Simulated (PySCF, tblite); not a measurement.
# C₆H₁₁GeNSi: geometry, infrared bands and NMR shifts

Aim: predict the infrared bands and NMR shifts of C₆H₁₁GeNSi (`[GeH3][NH][SiH2]c1ccccc1`).

Programs: tblite 0.8.0 and PySCF 2.14.0, with density-fitted response routines of our own. Each step states its level of theory. These are calculated values for one molecule in the gas phase, unless marked as measured. Atoms are numbered from 0 throughout.

### 1 Starting geometry

20 atoms, charge 0, multiplicity 1; geometry from: force field or distance geometry start.

Bonds of the start (Å): Ge0–N1 1.87, N1–Si2 1.79, Si2–C3 1.84, C3–C4 1.40, C4–C5 1.39, C5–C6 1.40, C6–C7 1.39, C7–C8 1.40, C8–C3 1.41, Ge0–H9 1.54, Ge0–H10 1.56, Ge0–H11 1.56, N1–H12 1.05, Si2–H13 1.48, Si2–H14 1.46, C4–H15 1.09, C5–H16 1.09, C6–H17 1.08, C7–H18 1.08, C8–H19 1.08.

### 2 Relaxing the molecule with GFN2-xTB

What the job is given:

```
{"job": {"kind": "relax", "xc": "GFN2-xTB", "basis": "xTB"}, "charge": 0, "multiplicity": 1}
Ge    -2.821400    -0.576900     0.538200
N     -2.102400    -1.280200    -1.033300
Si    -0.978200    -0.060700    -1.706900
C      0.453200     0.208200    -0.590000
C      0.536600     1.360100     0.206800
C      1.608500     1.539900     1.072300
C      2.604900     0.562200     1.173000
C      2.524900    -0.598900     0.409200
C      1.448700    -0.788600    -0.470100
H     -1.710600    -0.326200     1.582300
H     -3.552200     0.759800     0.217600
H     -3.855400    -1.582200     1.130700
H     -1.517700    -2.101200    -0.731000
H     -1.702100     1.209900    -1.913700
H     -0.496600    -0.522100    -3.009300
H     -0.230600     2.126100     0.146400
H      1.679000     2.441500     1.679400
H      3.434500     0.692600     1.855400
H      3.283100    -1.361700     0.493400
H      1.388800    -1.691000    -1.053400
```

Launch:

```bash
> OMP_NUM_THREADS=1 python probes_run.py task.json out
```

This one command runs all jobs of the session in turn.

**Question.** This job is followed by: GFN2-xTB harmonic vibrations, gas phase; GIAO PBE0/pcSseg-1 NMR shielding, non-relativistic, gas phase. What will the session give for the following? strongest single infrared mode (GFN2-xTB); zero-point energy (GFN2-xTB); 13C shifts against TMS (PBE0/pcSseg-1, means over atoms taken as alike); 1H shifts against TMS (PBE0/pcSseg-1, means over atoms taken as alike); 73Ge shifts against GeMe4 (PBE0/pcSseg-1); 15N shifts against NH3 (PBE0/pcSseg-1); 29Si shifts against TMS (PBE0/pcSseg-1).

**Answer**, as computed:

```
                                                               quantity                                    value
                              strongest single infrared mode (GFN2-xTB)                     769 cm⁻¹, 553 km/mol
                                           zero-point energy (GFN2-xTB)                            88.6 kcal/mol
13C shifts against TMS (PBE0/pcSseg-1, means over atoms taken as alike)           140.3, 138.4, 135.6, 133.0 ppm
 1H shifts against TMS (PBE0/pcSseg-1, means over atoms taken as alike)  7.95, 7.74, 7.71, 5.51, 4.52, -0.63 ppm
                              73Ge shifts against GeMe4 (PBE0/pcSseg-1)                                 -149 ppm
                                 15N shifts against NH3 (PBE0/pcSseg-1)                                 -9.6 ppm
                                29Si shifts against TMS (PBE0/pcSseg-1)                                -29.7 ppm
```

What this shows: Relaxing lowered the energy by 0.436 eV in 153 steps; the close pair that moved most is Ge0–H11, from 1.559 to 1.498 Å. No mode is imaginary among the 54: a minimum at this level. The strongest single mode, at 769 cm⁻¹, is spread over several atoms, H11, H13, H9, H10 among them. Unscaled tight-binding wavenumbers are off by several per cent, some by more. Its intensities can rank the bands wrongly. At PBE0/pcSseg-1: Shielding is most anisotropic at Ge0 (span 289 ppm, paramagnetic term -1277 ppm). NICS(1)zz of -29 ppm above the planar ring from C3 marks a diatropic (aromatic) ring current. Spin-orbit coupling is left out, which matters for shieldings and couplings at and beside the heavy atoms.

Wall time with 20 atoms in the input: PBE0/pcSseg-1 NMR shielding in PySCF, 44 s, on one thread of AMD EPYC 9R45. Time covers all that its run computed. The hosts were shared with other jobs.
